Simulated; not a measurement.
# Sr2NiWO6: the cost of one run

Program: an electronic-structure code. Level of theory: DFT PBE, scalar-relativistic, plane waves, PAW. These are calculated values, not measurements.

## (1) Starting point

Symmetry: I4/m, No. 87, tetragonal system. The conventional cell has a = 5.589 Å, b = 5.589 Å, c = 8.012 Å, α = 90.00°, β = 90.00°, γ = 90.00°. Sr (site symmetry -4) has 8 O at 2.61 to 2.80 Å as nearest neighbours. Ni (site symmetry 4/m) is surrounded by 6 O at 2.07 Å. W (site symmetry 4/m) is surrounded by 6 O at 1.93 Å. O (site symmetry m) has 1 W at 1.93 Å and 1 Ni at 2.07 Å and 2 Sr at 2.61 Å as nearest neighbours. O (site symmetry 4) is surrounded by 1 W at 1.93 Å and 1 Ni at 2.07 Å and 4 Sr at 2.80 Å.

As a file:

```cif
data_structure
_symmetry_space_group_name_H-M 'P 1'
_symmetry_Int_Tables_number 1
_cell_length_a 5.6275
_cell_length_b 5.6275
_cell_length_c 5.6275
_cell_angle_alpha 120.447
_cell_angle_beta 120.447
_cell_angle_gamma 89.228
_cell_volume 125.15
loop_
_atom_site_label
_atom_site_type_symbol
_atom_site_fract_x
_atom_site_fract_y
_atom_site_fract_z
_atom_site_occupancy
Sr1 Sr 0.75000 0.25000 0.50000 1
Sr2 Sr 0.25000 0.75000 0.50000 1
Ni1 Ni 0.00000 0.00000 0.00000 1
W1 W 0.50000 0.50000 0.00000 1
O1 O 0.21983 0.29744 0.51727 1
O2 O 0.29744 0.78017 0.07761 1
O3 O 0.78017 0.70256 0.48273 1
O4 O 0.70256 0.21983 0.92239 1
O5 O 0.25851 0.25851 0.00000 1
O6 O 0.74149 0.74149 0.00000 1
```

This cell comes from an earlier session at PBE: 12.515 Å³/atom at 0.00 GPa, on a 6×6×6 mesh.

## (2) Antiferromagnetic, propagation vector (1/2, 0, 1/2)

The input, input.yaml:

```yaml
crystal:
  lattice:
    - [2.7947171934, -2.7947171934, -4.0059512993]
    - [2.7947171934, 2.7947171934, -4.0059512993]
    - [5.5894343868, 0.0, 8.0119025985]
  atoms:
    - { symbol: Sr, position: [-0.625, 0.375, 0.125] }
    - { symbol: Sr, position: [0.125, 0.125, 0.375] }
    - { symbol: Ni, position: [0.0, 0.0, 0.0], spin: 2.0 }
    - { symbol: W, position: [-0.25, -0.25, 0.25] }
    - { symbol: O, position: [-0.0711107941, 0.3685524271, 0.1487208165] }
    - { symbol: O, position: [0.0926425617, -0.3124741723, 0.3900841947] }
    - { symbol: O, position: [-0.4288892059, 0.1314475729, 0.3512791835] }
    - { symbol: O, position: [-0.5926425617, 0.8124741723, 0.1099158053] }
    - { symbol: O, position: [-0.1292548286, -0.1292548286, 0.1292548286] }
    - { symbol: O, position: [-0.3707451714, -0.3707451714, 0.3707451714] }
    - { symbol: Sr, position: [-0.125, 0.875, 0.625] }
    - { symbol: Sr, position: [0.625, 0.625, 0.875] }
    - { symbol: Ni, position: [0.5, 0.5, 0.5], spin: -2.0 }
    - { symbol: W, position: [0.25, 0.25, 0.75] }
    - { symbol: O, position: [0.4288892059, 0.8685524271, 0.6487208165] }
    - { symbol: O, position: [0.5926425617, 0.1875258277, 0.8900841947] }
    - { symbol: O, position: [0.0711107941, 0.6314475729, 0.8512791835] }
    - { symbol: O, position: [-0.0926425617, 1.3124741723, 0.6099158053] }
    - { symbol: O, position: [0.3707451714, 0.3707451714, 0.6292548286] }
    - { symbol: O, position: [0.1292548286, 0.1292548286, 0.8707451714] }
basis:
  ecutwfc: 420
  ecutrho_ratio: 4
kpoints:
  mp_grid: { grid: [4, 4, 2] }
hamiltonian:
  xc: pbe
scf:
  occupations: { method: gaussian, width: 0.05 }
  lower_state_search: "off"
output:
  forces: true
  stress: true
  eigenvalues: true
  populations: true
magnetization:
  spin_polarized: true
```

Started as:

```sh
$ dft run input.yaml --threads 8 --pin off --max-ram 22528MiB --backend cpu --events-out ev --progress --plain --runs-dir out
```

**Question.** How long does this run take on 8 threads of Arm Neoverse V2, shared host, and how much memory does it need?

About 9 s, with a peak of 1.8 GiB.
